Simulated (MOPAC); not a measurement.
# C2H4ClI (SMILES CC(Cl)I) at PM6-D3H4X

Aim: the vertical ionisation energy of C2H4ClI at PM6-D3H4X, from 2 runs. 

The calculation is run with MOPAC 23.2.5.

7 further runs of the same task are left out: 7 set aside as unsound or not needed.

**1. Starting point**

C2H4ClI has 8 atoms, charge 0, and is taken as a singlet. SMILES: `CC(Cl)I`. The shape was relaxed beforehand at PM6-D3H4X.

Bond lengths: C1–C2 1.502 Å, C2–Cl3 1.776 Å, C2–I4 2.197 Å, C1–H5 1.119 Å, C1–H6 1.118 Å, C1–H7 1.120 Å, C2–H8 1.111 Å. Some angles: C1–C2–Cl3 109.7°, C1–C2–I4 110.0°, Cl3–C2–I4 112.4°, C1–C2–H8 113.9°, Cl3–C2–H8 107.7°, I4–C2–H8 103.1°, C2–C1–H5 111.1°, C2–C1–H6 110.9°, C2–C1–H7 109.7°, H5–C1–H6 108.4°.

**2. Vibrational wavenumbers at PM6-D3H4X**

File input.mop:

```
THERMO(200,600,200) FORCE PM6-D3H4X THREADS=1 AUX(PRECISION=6)
C2H4ClI

C 0.305890 1 0.771660 1 0.068881 1
C -0.152298 1 -0.657803 1 0.122671 1
Cl 1.213555 1 -1.739391 1 -0.224167 1
I -1.831448 1 -0.959451 1 -1.261271 1
H 0.709176 1 1.027887 1 -0.942974 1
H -0.536871 1 1.469000 1 0.299486 1
H 1.122020 1 0.935682 1 0.818115 1
H -0.578685 1 -0.957024 1 1.104314 1
```

On the command line:

```console
$ mopac input.mop
```

input.out:

```text
MOPAC v23.2.5
PM6-D3H4X CALCULATION RESULTS
[...]
           Empirical Formula: C2 H4 Cl I  =     8 atoms
      MOLECULAR POINT GROUP   :   C1
[...]
 DIPOLE           X         Y         Z       TOTAL
 POINT-CHG.    -1.828    -0.781     1.646     2.581
 HYBRID         0.265    -0.023    -0.447     0.520
 SUM           -1.563    -0.804     1.199     2.128
          GRADIENT NORM =   0.04624
[...]
          ZERO POINT ENERGY      32.174 KCAL/MOL
[...]
 FREQUENCY           156.14         C 1 -- C 2         +14.0% (174.7%)      0.0%
[...]
 FREQUENCY           190.82         C 1 -- H 5         +33.7% (313.1%)      0.1%
[...]
 FREQUENCY          2642.18         C 2 -- H 8         +38.4% ( 64.1%)     99.9%
[...]
 FREQUENCY          2651.65         C 1 -- H 7         +47.7% ( 72.0%)     98.2%
[...]
 FREQUENCY          2662.30         C 2 -- H 8         +52.3% ( 73.9%)    100.0%
[...]
 FREQUENCY          2839.38         C 1 -- H 5         +35.1% ( 55.7%)     97.7%
[...]
   TEMP. (K)   PARTITION FUNCTION   H.O.F.    ENTHALPY  HEAT CAPACITY ENTROPY
                                   KCAL/MOL   CAL/MOLE    CAL/K/MOL  CAL/K/MOL
 298.00  VIB.     0.6358D+01                  1581.4661    10.8993     8.9826
         ROT.     0.2743D+06                   888.2803     2.9808    27.8646
         INT.     0.1744D+07                  2469.7464    13.8802    36.8472
         TRA.     0.2540D+28                  1480.4672     4.9680    41.6355
         TOT.                        4.395    3950.2136    18.8482    78.4827
 200.00  VIB.     0.2678D+01                   682.4681     7.4715     5.3698
         ROT.     0.1508D+06                   596.1613     2.9808    26.6759
[...]
           FORCE CONSTANT IN CARTESIAN COORDINATES (Millidynes/A)
    ATOM   CHEMICAL       X               Y               Z
   NUMBER   SYMBOL  FORCE CONSTANT  FORCE CONSTANT  FORCE CONSTANT
      1       C        7.150385        6.392684        6.120010
      2       C        6.452502        4.325123        4.285032
      3      Cl        0.938527        3.295022        0.300906
      4       I        0.435970        0.703625        1.389280
      5       H        1.217114        1.367291        2.916962
      6       H        1.190933        3.665595        0.601974
      7       H        1.157963        1.412341        2.884537
      8       H        1.267923        1.421485        2.580655
[...]
 * JOB ENDED NORMALLY *
[...]
```

Wall time 0.34 s (1 thread of Intel Xeon Platinum 8375C at 2.90GHz (Ice Lake), shared host).

**3. The doublet cation: a single-point energy at PM6-D3H4X**

File run.mop:

```
charge=1 disp uhf doublet 1scf pm6-d3h4x threads=1 aux(precision=6)
C2H4ClI charge 1

C      0.305890 1     0.771660 1     0.068881 1
C     -0.152298 1    -0.657803 1     0.122671 1
Cl     1.213555 1    -1.739391 1    -0.224167 1
I     -1.831448 1    -0.959451 1    -1.261271 1
H      0.709176 1     1.027887 1    -0.942974 1
H     -0.536871 1     1.469000 1     0.299486 1
H      1.122020 1     0.935682 1     0.818115 1
H     -0.578685 1    -0.957024 1     1.104314 1
```

On the command line:

```console
$ mopac run.mop
```

run.out:

```text
MOPAC v23.2.5
PM6-D3H4X CALCULATION RESULTS
[...]
           Empirical Formula: C2 H4 Cl I  =     8 atoms
      MOLECULAR POINT GROUP   :   C1
[...]
     SCF FIELD WAS ACHIEVED
[...]
                              SUM =        223.03349 KCAL/MOL = FINAL HEAT OF FORMATION
          TOTAL ENERGY            =       -793.17368 EV
          ELECTRONIC ENERGY       =      -2260.87384 EV
          CORE-CORE REPULSION     =       1467.70015 EV
          COSMO AREA              =        127.66 SQUARE ANGSTROMS
          COSMO VOLUME            =        120.66 CUBIC ANGSTROMS
          IONIZATION POTENTIAL    =         15.340059 EV
          ALPHA SOMO LUMO (EV)    =        -15.538 -7.115
          BETA  SOMO LUMO (EV)    =        -15.340 -8.886
          NO. OF ALPHA ELECTRONS  =         13
          NO. OF BETA  ELECTRONS  =         12
          MOLECULAR WEIGHT        =        190.4111         POINT GROUP:  C1
[...]
                             CARTESIAN COORDINATES
   1    C        0.305890000     0.771660000     0.068881000
   2    C       -0.152298000    -0.657803000     0.122671000
   3   Cl        1.213555000    -1.739391000    -0.224167000
   4    I       -1.831448000    -0.959451000    -1.261271000
   5    H        0.709176000     1.027887000    -0.942974000
   6    H       -0.536871000     1.469000000     0.299486000
   7    H        1.122020000     0.935682000     0.818115000
   8    H       -0.578685000    -0.957024000     1.104314000
           Empirical Formula: C2 H4 Cl I  =     8 atoms
      MOLECULAR POINT GROUP   :   C1
[...]
              NET ATOMIC CHARGES AND DIPOLE CONTRIBUTIONS
  ATOM NO.   TYPE          CHARGE      No. of ELECS.   s-Pop       p-Pop       d-Pop
    1          C          -0.518097        4.5181     1.10250     3.41560
    2          C           0.052109        3.9479     1.15666     2.79123
    3         Cl           0.040580        6.9594     1.99301     4.95899     0.00742
    4          I           0.567298        6.4327     1.97876     4.44815     0.00579
    5          H           0.207068        0.7929     0.79293
    6          H           0.209329        0.7907     0.79067
    7          H           0.233226        0.7668     0.76677
    8          H           0.208487        0.7915     0.79151
 DIPOLE           X         Y         Z       TOTAL
 POINT-CHG.     0.003     2.080     1.912     2.826
 HYBRID        -0.368    -0.364    -0.551     0.756
 SUM           -0.365     1.717     1.361     2.221
[...]
                    (S**2)  =    0.829283
[...]
 * JOB ENDED NORMALLY *
[...]
```

It took 0.06 s on 1 thread of Intel Xeon Platinum 8375C at 2.90GHz (Ice Lake), shared host.

**4. What came out**

Level: PM6-D3H4X.

```
                                          quantity           value
               run 2, PM6-D3H4X: heat of formation    4.4 kcal/mol
      run 2, PM6-D3H4X: lowest harmonic wavenumber        156 cm⁻¹
     run 2, PM6-D3H4X: highest harmonic wavenumber       2839 cm⁻¹
               run 2, PM6-D3H4X: zero-point energy    134.6 kJ/mol
                      doublet cation: total energy    -29.14860 Eh
        doublet cation: HOMO energy (over α and β)       -15.34 eV
        doublet cation: LUMO energy (over α and β)        -8.89 eV
                 doublet cation: dispersion energy    -1.63 kJ/mol
                 doublet cation: heat of formation  223.0 kcal/mol
                              doublet cation: ⟨S²⟩           0.829
vertical ionisation energy (to the doublet cation)        9.481 eV
```

Removing an electron at fixed nuclei costs 9.48 eV (915 kJ/mol). All 18 modes (run 2, PM6-D3H4X) are real, so the shape is a minimum at this level.
